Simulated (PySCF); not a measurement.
# C₄H₇NSi: core binding energies at several levels of theory, part 3 of 4

PySCF 2.14.0. Atoms count from 0.

## 7. X-ray photoelectron lines: HF, X2C

The job: settings as JSON, then the geometry in Å.

```
{"job": {"kind": "xps", "xc": "HF"}, "charge": 0, "multiplicity": 1}
C     -0.823430     2.893544     0.123596
C     -0.492222     1.726156     0.216359
Si    -0.014260    -0.040504     0.377639
C     -1.533045    -1.120127     0.321533
N      1.007173    -0.435409    -0.999081
C      2.212798    -0.795408    -0.908377
H     -1.114081     3.925650     0.038003
H      0.732236    -0.209229     1.669017
H     -2.029070    -1.016923    -0.655113
H     -1.264534    -2.177913     0.466281
H     -2.245068    -0.830224     1.108980
H      2.773932    -0.890436     0.047814
H      2.793777    -1.045431    -1.816527
```

With the program's defaults for keys left out, this is: delta-SCF UKS HF, pcX-2 on the ionised atom, pcseg-1 elsewhere, spin-free X2C.

What it wrote:

```text
ground state, core basis on atom 0 (C), 154 functions
  cycle   1  E = -499.38064991  |g| = 4.89e-01
  cycle   2  E = -499.45147539  |g| = 2.40e-01
  cycle   3  E = -499.46420301  |g| = 8.58e-02
  cycle   4  E = -499.46652656  |g| = 2.09e-02
  cycle   5  E = -499.46667862  |g| = 6.92e-03
  cycle   6  E = -499.46670122  |g| = 3.45e-03
  cycle   7  E = -499.46670846  |g| = 1.53e-03
  cycle   8  E = -499.46670987  |g| = 3.89e-04
  E(ground) = -499.46670987 Eh
hole in C 1s of atom 0
  cycle   1  E = -488.22076963  |g| = 1.49e+00
  cycle   2  E = -488.46240134  |g| = 9.68e-01
  cycle   3  E = -488.77076585  |g| = 2.13e-01
  cycle   4  E = -488.79082388  |g| = 5.59e-02
  cycle   5  E = -488.79334003  |g| = 2.82e-02
  cycle   6  E = -488.79559727  |g| = 2.57e-02
  cycle   7  E = -488.79815893  |g| = 2.37e-02
  cycle   8  E = -488.80372417  |g| = 1.82e-02
  cycle   9  E = -488.80582584  |g| = 9.05e-03
  cycle  10  E = -488.80583975  |g| = 5.89e-03
  cycle  11  E = -488.80597291  |g| = 1.11e-03
  cycle  12  E = -488.80597519  |g| = 6.78e-04
  cycle  13  E = -488.80597708  |g| = 1.17e-04
  E(ion) = -488.80597708 Eh   <S^2> = 1.2277   hole on atom = 1.000   binding energy = 290.093 eV
ground state, core basis on atom 1 (C), 154 functions
  cycle   1  E = -499.46851446  |g| = 2.75e-02
  cycle   2  E = -499.46859200  |g| = 8.98e-03
  cycle   3  E = -499.46860595  |g| = 5.78e-03
  cycle   4  E = -499.46861389  |g| = 3.81e-04
  E(ground) = -499.46861389 Eh
hole in C 1s of atom 1
  cycle   1  E = -488.24666632  |g| = 1.49e+00
  cycle   2  E = -488.46143534  |g| = 9.83e-01
  cycle   3  E = -488.78699693  |g| = 2.29e-01
  cycle   4  E = -488.80952694  |g| = 5.02e-02
  cycle   5  E = -488.81173575  |g| = 2.70e-02
  cycle   6  E = -488.81388133  |g| = 2.54e-02
  cycle   7  E = -488.81644590  |g| = 2.38e-02
  cycle   8  E = -488.82195359  |g| = 1.89e-02
  cycle   9  E = -488.82433502  |g| = 1.56e-02
  cycle  10  E = -488.82442386  |g| = 1.05e-02
  cycle  11  E = -488.82500357  |g| = 1.17e-03
  cycle  12  E = -488.82500771  |g| = 7.22e-04
  cycle  13  E = -488.82500945  |g| = 2.56e-04
  E(ion) = -488.82500945 Eh   <S^2> = 1.2515   hole on atom = 1.000   binding energy = 289.627 eV
ground state, core basis on atom 2 (Si), 165 functions
  cycle   1  E = -499.53812210  |g| = 7.55e-02
  cycle   2  E = -499.53843141  |g| = 9.51e-03
  cycle   3  E = -499.53845058  |g| = 3.95e-03
  cycle   4  E = -499.53845441  |g| = 1.22e-03
  cycle   5  E = -499.53845495  |g| = 4.23e-04
  E(ground) = -499.53845495 Eh
hole in Si 1s of atom 2
  cycle   1  E = -430.58016811  |g| = 4.32e+00
  cycle   2  E = -431.48797425  |g| = 1.04e+00
  cycle   3  E = -431.61425839  |g| = 1.87e-01
  cycle   4  E = -431.62738259  |g| = 8.75e-02
  cycle   5  E = -431.63129326  |g| = 1.29e-02
  cycle   6  E = -431.63141141  |g| = 4.55e-03
  cycle   7  E = -431.63144500  |g| = 1.96e-03
  cycle   8  E = -431.63145422  |g| = 1.15e-03
  cycle   9  E = -431.63145827  |g| = 8.33e-04
  cycle  10  E = -431.63146082  |g| = 6.99e-04
  cycle  11  E = -431.63146310  |g| = 6.42e-04
  cycle  12  E = -431.63146567  |g| = 6.01e-04
  cycle  13  E = -431.63147084  |g| = 5.34e-04
  cycle  14  E = -431.63147873  |g| = 4.31e-04
  E(ion) = -431.63147873 Eh   <S^2> = 0.7560   hole on atom = 1.000   binding energy = 1847.843 eV
hole in Si 2p of atom 2
  cycle   1  E = -495.29475746  |g| = 1.22e+00
  cycle   2  E = -495.55410211  |g| = 4.66e-01
  cycle   3  E = -495.61229344  |g| = 1.10e-01
  cycle   4  E = -495.61788952  |g| = 3.58e-02
  cycle   5  E = -495.61867163  |g| = 9.69e-03
  cycle   6  E = -495.61877609  |g| = 4.55e-03
  cycle   7  E = -495.61882008  |g| = 2.00e-03
  cycle   8  E = -495.61883005  |g| = 1.01e-03
  cycle   9  E = -495.61883316  |g| = 6.41e-04
  cycle  10  E = -495.61883480  |g| = 5.34e-04
  cycle  11  E = -495.61883612  |g| = 4.87e-04
  E(ion) = -495.61883612 Eh   <S^2> = 0.7596   hole on atom = 1.002   binding energy = 106.658 eV
  2p3/2 = 106.472 eV   2p1/2 = 107.067 eV
ground state, core basis on atom 3 (C), 154 functions
  cycle   1  E = -499.46317763  |g| = 2.54e-02
  cycle   2  E = -499.46326024  |g| = 3.94e-03
  cycle   3  E = -499.46326530  |g| = 1.94e-03
  cycle   4  E = -499.46326635  |g| = 5.60e-04
  cycle   5  E = -499.46326649  |g| = 1.86e-04
  E(ground) = -499.46326649 Eh
hole in C 1s of atom 3
  cycle   1  E = -488.24828249  |g| = 1.49e+00
  cycle   2  E = -488.61774338  |g| = 7.49e-01
  cycle   3  E = -488.80210565  |g| = 9.70e-02
  cycle   4  E = -488.80610350  |g| = 2.41e-02
  cycle   5  E = -488.80659191  |g| = 1.62e-02
  cycle   6  E = -488.80697379  |g| = 8.24e-03
  cycle   7  E = -488.80713383  |g| = 2.67e-03
  cycle   8  E = -488.80714710  |g| = 1.02e-03
  cycle   9  E = -488.80714901  |g| = 4.27e-04
  E(ion) = -488.80714901 Eh   <S^2> = 0.7831   hole on atom = 1.000   binding energy = 289.968 eV
ground state, core basis on atom 4 (N), 154 functions
  cycle   1  E = -499.47952988  |g| = 3.58e-02
  cycle   2  E = -499.47968359  |g| = 7.43e-03
  cycle   3  E = -499.47969379  |g| = 4.35e-03
  cycle   4  E = -499.47969785  |g| = 6.67e-04
  cycle   5  E = -499.47969798  |g| = 2.31e-04
  E(ground) = -499.47969798 Eh
hole in N 1s of atom 4
  cycle   1  E = -483.92444629  |g| = 1.84e+00
  cycle   2  E = -484.28259914  |g| = 1.13e+00
  cycle   3  E = -484.63251656  |g| = 1.40e-01
  cycle   4  E = -484.64043069  |g| = 3.83e-02
  cycle   5  E = -484.64147298  |g| = 2.10e-02
  cycle   6  E = -484.64218291  |g| = 1.45e-02
  cycle   7  E = -484.64265389  |g| = 8.81e-03
  cycle   8  E = -484.64296809  |g| = 5.45e-03
  cycle   9  E = -484.64312154  |g| = 2.03e-03
  cycle  10  E = -484.64314333  |g| = 5.52e-04
  cycle  11  E = -484.64314416  |g| = 2.32e-04
  E(ion) = -484.64314416 Eh   <S^2> = 0.8274   hole on atom = 1.000   binding energy = 403.723 eV
ground state, core basis on atom 5 (C), 154 functions
  cycle   1  E = -499.46555882  |g| = 3.29e-02
  cycle   2  E = -499.46566718  |g| = 1.75e-02
  cycle   3  E = -499.46572794  |g| = 4.03e-03
  cycle   4  E = -499.46573189  |g| = 4.78e-04
  E(ground) = -499.46573189 Eh
hole in C 1s of atom 5
  cycle   1  E = -488.16266224  |g| = 1.48e+00
  cycle   2  E = -488.46044958  |g| = 8.88e-01
  cycle   3  E = -488.71058659  |g| = 1.71e-01
  cycle   4  E = -488.72394833  |g| = 6.34e-02
  cycle   5  E = -488.72653286  |g| = 2.85e-02
  cycle   6  E = -488.72851983  |g| = 2.33e-02
  cycle   7  E = -488.73000168  |g| = 2.07e-02
  cycle   8  E = -488.73199615  |g| = 1.91e-02
  cycle   9  E = -488.73596452  |g| = 1.23e-02
  cycle  10  E = -488.73708812  |g| = 4.07e-03
  cycle  11  E = -488.73701713  |g| = 3.88e-03
  cycle  12  E = -488.73709805  |g| = 1.88e-03
  cycle  13  E = -488.73711088  |g| = 5.11e-04
  cycle  14  E = -488.73711138  |g| = 4.07e-04
  E(ion) = -488.73711138 Eh   <S^2> = 1.1334   hole on atom = 1.000   binding energy = 291.941 eV
```

It took 69 s on 1 thread of Arm Neoverse N1, shared host; peak memory 0.55 GiB.

The holes in one table. −ε is the ground-state orbital energy:

```tsv
hole	stands for	environment	ΔSCF (eV; 2p as the shell's mean)	−ε (eV)	⟨S²⟩
C1s on C0	C0	terminal alkyne carbon	290.09 (doubtful)	306.0	1.228
C1s on C1	C1	alkyne carbon	289.63 (doubtful)	305.4	1.252
Si1s on Si2	Si2	silicon bonded to 2 C, N, H	1847.84	1876.4	0.756
Si2p on Si2	Si2	silicon bonded to 2 C, N, H	106.67	115.5	0.760
C1s on C3	C3	methyl carbon bonded to Si	289.97	305.2	0.783
N1s on N4	N4	imine nitrogen	403.72	423.3	0.827
C1s on C5	C5	C=N carbon	291.94 (doubtful)	307.6	1.133
```

Doubtful: the ion did not converge, its hole moved, or its ⟨S²⟩ is well above 0.75.

With the spin-orbit splitting: Si2 2p3/2 106.47, 2p1/2 107.07 eV. The table gives each 2p level as the mean over the whole 2p shell (two parts 2p3/2, one part 2p1/2), which differs a little from the single hole in the log.

## 8. Core holes by ΔSCF: SCAN, X2C

The job, as its differences from that of step 7:

```diff
@@ -1,2 +1,2 @@
-{"job": {"kind": "xps", "xc": "HF"}, "charge": 0, "multiplicity": 1}
+{"job": {"kind": "xps", "basis": "pcX-1"}, "charge": 0, "multiplicity": 1}
 C     -0.823430     2.893544     0.123596
```

Method: delta-SCF UKS SCAN, pcX-1 on the ionised atom, pcseg-1 elsewhere, spin-free X2C.

What it wrote:

```text
ground state, core basis on atom 0 (C), 133 functions
  cycle   1  E = -501.18654564  |g| = 6.36e-01
  cycle   2  E = -500.98593639  |g| = 1.06e+00
  cycle   3  E = -501.25908686  |g| = 3.49e-01
  cycle   4  E = -501.28997921  |g| = 6.74e-02
  cycle   5  E = -501.29025851  |g| = 6.02e-02
  cycle   6  E = -501.29120187  |g| = 8.79e-03
  cycle   7  E = -501.29122272  |g| = 3.38e-03
  cycle   8  E = -501.29122504  |g| = 1.13e-03
  cycle   9  E = -501.29122303  |g| = 2.36e-04
  E(ground) = -501.33360294 Eh
hole in C 1s of atom 0
  cycle   1  E = -490.04145590  |g| = 1.50e+00
  cycle   2  E = -486.53574279  |g| = 2.51e+00
  cycle   3  E = -490.08794082  |g| = 9.30e-01
  cycle   4  E = -490.40671033  |g| = 6.54e-01
  cycle   5  E = -490.56803417  |g| = 3.16e-01
  cycle   6  E = -490.61476455  |g| = 6.53e-02
  cycle   7  E = -490.61688025  |g| = 4.16e-02
  cycle   8  E = -490.61777745  |g| = 1.73e-02
  cycle   9  E = -490.61810862  |g| = 8.33e-03
  cycle  10  E = -490.61826459  |g| = 5.41e-03
  cycle  11  E = -490.61835203  |g| = 2.36e-03
  cycle  12  E = -490.61836350  |g| = 9.78e-04
  cycle  13  E = -490.61836403  |g| = 4.08e-04
  E(ion) = -490.65948565 Eh   <S^2> = 0.8492   hole on atom = 1.000   binding energy = 290.458 eV
ground state, core basis on atom 1 (C), 133 functions
  cycle   1  E = -501.28907031  |g| = 6.56e-02
  cycle   2  E = -501.28092397  |g| = 1.86e-01
  cycle   3  E = -501.29006087  |g| = 1.07e-02
  cycle   4  E = -501.29008334  |g| = 7.30e-03
  cycle   5  E = -501.29009515  |g| = 2.65e-03
  cycle   6  E = -501.29009564  |g| = 3.95e-04
  E(ground) = -501.33238411 Eh
hole in C 1s of atom 1
  cycle   1  E = -490.05550903  |g| = 1.50e+00
  cycle   2  E = -487.70786545  |g| = 2.22e+00
  cycle   3  E = -490.18257063  |g| = 8.48e-01
  cycle   4  E = -490.47984060  |g| = 5.58e-01
  cycle   5  E = -490.57824865  |g| = 3.09e-01
  cycle   6  E = -490.62364925  |g| = 6.77e-02
  cycle   7  E = -490.62664907  |g| = 1.95e-02
  cycle   8  E = -490.62715997  |g| = 1.14e-02
  cycle   9  E = -490.62750800  |g| = 8.43e-03
  cycle  10  E = -490.62766457  |g| = 6.16e-03
  cycle  11  E = -490.62770662  |g| = 4.83e-03
  cycle  12  E = -490.62772729  |g| = 1.70e-03
  cycle  13  E = -490.62772967  |g| = 4.95e-04
  E(ion) = -490.66860579 Eh   <S^2> = 0.8645   hole on atom = 1.000   binding energy = 290.176 eV
ground state, core basis on atom 2 (Si), 145 functions
  cycle   1  E = -501.38732605  |g| = 1.84e-01
  cycle   2  E = -501.38440581  |g| = 1.15e-01
  cycle   3  E = -501.37752196  |g| = 1.94e-01
  cycle   4  E = -501.38783332  |g| = 1.18e-02
  cycle   5  E = -501.38786537  |g| = 4.33e-03
  cycle   6  E = -501.38786740  |g| = 1.34e-03
  cycle   7  E = -501.38786976  |g| = 3.79e-04
  E(ground) = -501.38757689 Eh
hole in Si 1s of atom 2
  cycle   1  E = -432.44463831  |g| = 4.35e+00
  cycle   2  E = -432.19891504  |g| = 2.26e+00
  cycle   3  E = -432.28589902  |g| = 1.41e+00
  cycle   4  E = -433.21812412  |g| = 7.19e-01
  cycle   5  E = -433.46656740  |g| = 2.60e-01
  cycle   6  E = -433.50092225  |g| = 6.69e-02
  cycle   7  E = -433.50277430  |g| = 3.45e-02
  cycle   8  E = -433.50326249  |g| = 1.63e-02
  cycle   9  E = -433.50338607  |g| = 4.44e-03
  cycle  10  E = -433.50339660  |g| = 1.28e-03
  cycle  11  E = -433.50339898  |g| = 3.41e-04
  E(ion) = -433.51205263 Eh   <S^2> = 0.7522   hole on atom = 1.000   binding energy = 1846.987 eV
hole in Si 2p of atom 2
  cycle   1  E = -497.10480992  |g| = 1.24e+00
  cycle   2  E = -496.65654438  |g| = 1.32e+00
  cycle   3  E = -497.10538727  |g| = 7.53e-01
  cycle   4  E = -497.39784533  |g| = 2.55e-01
  cycle   5  E = -497.42790589  |g| = 8.67e-02
  cycle   6  E = -497.43180855  |g| = 2.17e-02
  cycle   7  E = -497.43208161  |g| = 6.38e-03
  cycle   8  E = -497.43209873  |g| = 3.75e-03
  cycle   9  E = -497.43210343  |g| = 1.73e-03
  cycle  10  E = -497.43210544  |g| = 4.98e-04
  E(ion) = -497.44339585 Eh   <S^2> = 0.7519   hole on atom = 1.003   binding energy = 107.327 eV
  2p3/2 = 107.146 eV   2p1/2 = 107.768 eV
ground state, core basis on atom 3 (C), 133 functions
  cycle   1  E = -501.28778304  |g| = 4.64e-02
  cycle   2  E = -501.28715904  |g| = 6.44e-02
  cycle   3  E = -501.28805769  |g| = 3.02e-02
  cycle   4  E = -501.28828881  |g| = 7.14e-03
  cycle   5  E = -501.28830287  |g| = 1.84e-03
  cycle   6  E = -501.28830294  |g| = 4.18e-04
  E(ground) = -501.33017887 Eh
hole in C 1s of atom 3
  cycle   1  E = -490.05858001  |g| = 1.50e+00
  cycle   2  E = -489.47444675  |g| = 1.72e+00
  cycle   3  E = -490.54084395  |g| = 4.16e-01
  cycle   4  E = -490.48716734  |g| = 4.83e-01
  cycle   5  E = -490.62229488  |g| = 7.36e-02
  cycle   6  E = -490.62487611  |g| = 2.65e-02
  cycle   7  E = -490.62526718  |g| = 4.19e-03
  cycle   8  E = -490.62527416  |g| = 3.50e-03
  cycle   9  E = -490.62527913  |g| = 1.86e-03
  cycle  10  E = -490.62528220  |g| = 8.46e-04
  cycle  11  E = -490.62528345  |g| = 3.11e-04
  E(ion) = -490.66603252 Eh   <S^2> = 0.7665   hole on atom = 1.000   binding energy = 290.186 eV
ground state, core basis on atom 4 (N), 133 functions
  cycle   1  E = -501.28959585  |g| = 5.26e-02
  cycle   2  E = -501.28804173  |g| = 9.60e-02
  cycle   3  E = -501.29009203  |g| = 1.89e-02
  cycle   4  E = -501.29016992  |g| = 5.95e-03
  cycle   5  E = -501.29017817  |g| = 3.55e-03
  cycle   6  E = -501.29018031  |g| = 5.00e-04
  E(ground) = -501.33030734 Eh
hole in N 1s of atom 4
  cycle   1  E = -485.71900327  |g| = 1.86e+00
  cycle   2  E = -483.32461998  |g| = 2.44e+00
  cycle   3  E = -484.07800999  |g| = 1.64e+00
  cycle   4  E = -486.41092872  |g| = 2.10e-01
  cycle   5  E = -486.40627997  |g| = 2.02e-01
  cycle   6  E = -486.42206986  |g| = 1.20e-01
  cycle   7  E = -486.42975990  |g| = 2.55e-02
  cycle   8  E = -486.43011852  |g| = 8.56e-03
  cycle   9  E = -486.43016851  |g| = 3.97e-03
  cycle  10  E = -486.43018086  |g| = 1.93e-03
  cycle  11  E = -486.43018665  |g| = 1.17e-03
  cycle  12  E = -486.43018851  |g| = 3.76e-04
  E(ion) = -486.46961852 Eh   <S^2> = 0.7835   hole on atom = 1.000   binding energy = 404.380 eV
ground state, core basis on atom 5 (C), 133 functions
  cycle   1  E = -501.28789929  |g| = 5.59e-02
  cycle   2  E = -501.28447224  |g| = 1.32e-01
  cycle   3  E = -501.28855579  |g| = 9.52e-03
  cycle   4  E = -501.28855108  |g| = 1.02e-02
  cycle   5  E = -501.28857678  |g| = 3.60e-03
  cycle   6  E = -501.28858193  |g| = 3.34e-04
  E(ground) = -501.33029782 Eh
hole in C 1s of atom 5
  cycle   1  E = -489.98689357  |g| = 1.49e+00
  cycle   2  E = -487.80793642  |g| = 2.21e+00
  cycle   3  E = -488.39450771  |g| = 1.62e+00
  cycle   4  E = -490.47509112  |g| = 4.23e-01
  cycle   5  E = -490.46877379  |g| = 4.25e-01
  cycle   6  E = -490.54683735  |g| = 1.33e-01
  cycle   7  E = -490.55521737  |g| = 5.36e-02
  cycle   8  E = -490.55674644  |g| = 1.46e-02
  cycle   9  E = -490.55695346  |g| = 8.33e-03
  cycle  10  E = -490.55705451  |g| = 5.48e-03
  cycle  11  E = -490.55710893  |g| = 3.68e-03
  cycle  12  E = -490.55716746  |g| = 2.01e-03
  cycle  13  E = -490.55717757  |g| = 1.21e-03
  cycle  14  E = -490.55718139  |g| = 4.68e-04
  E(ion) = -490.59726825 Eh   <S^2> = 0.8348   hole on atom = 1.000   binding energy = 292.061 eV
```

It took 75 s on 1 thread of Arm Neoverse N1, shared host; peak memory 0.55 GiB.

Binding energies by hole, beside the orbital energy of the ground state; the difference holds orbital relaxation and, for a density functional, its self-interaction error:

```tsv
hole	stands for	environment	ΔSCF (eV; 2p as the shell's mean)	−ε (eV)	⟨S²⟩
C1s on C0	C0	terminal alkyne carbon	290.46	273.7	0.849
C1s on C1	C1	alkyne carbon	290.18 (doubtful)	273.3	0.864
Si1s on Si2	Si2	silicon bonded to 2 C, N, H	1846.99	1793.9	0.752
Si2p on Si2	Si2	silicon bonded to 2 C, N, H	107.35	96.7	0.752
C1s on C3	C3	methyl carbon bonded to Si	290.19	273.2	0.766
N1s on N4	N4	imine nitrogen	404.38	385.5	0.784
C1s on C5	C5	C=N carbon	292.06	275.2	0.835
```

Doubtful: the ion did not converge, its hole moved, or its ⟨S²⟩ is well above 0.75.

With the spin-orbit splitting: Si2 2p3/2 107.15, 2p1/2 107.77 eV. The table gives each 2p level as the mean over the whole 2p shell (two parts 2p3/2, one part 2p1/2), which differs a little from the single hole in the log.

(Continued in part 4 of 4.)
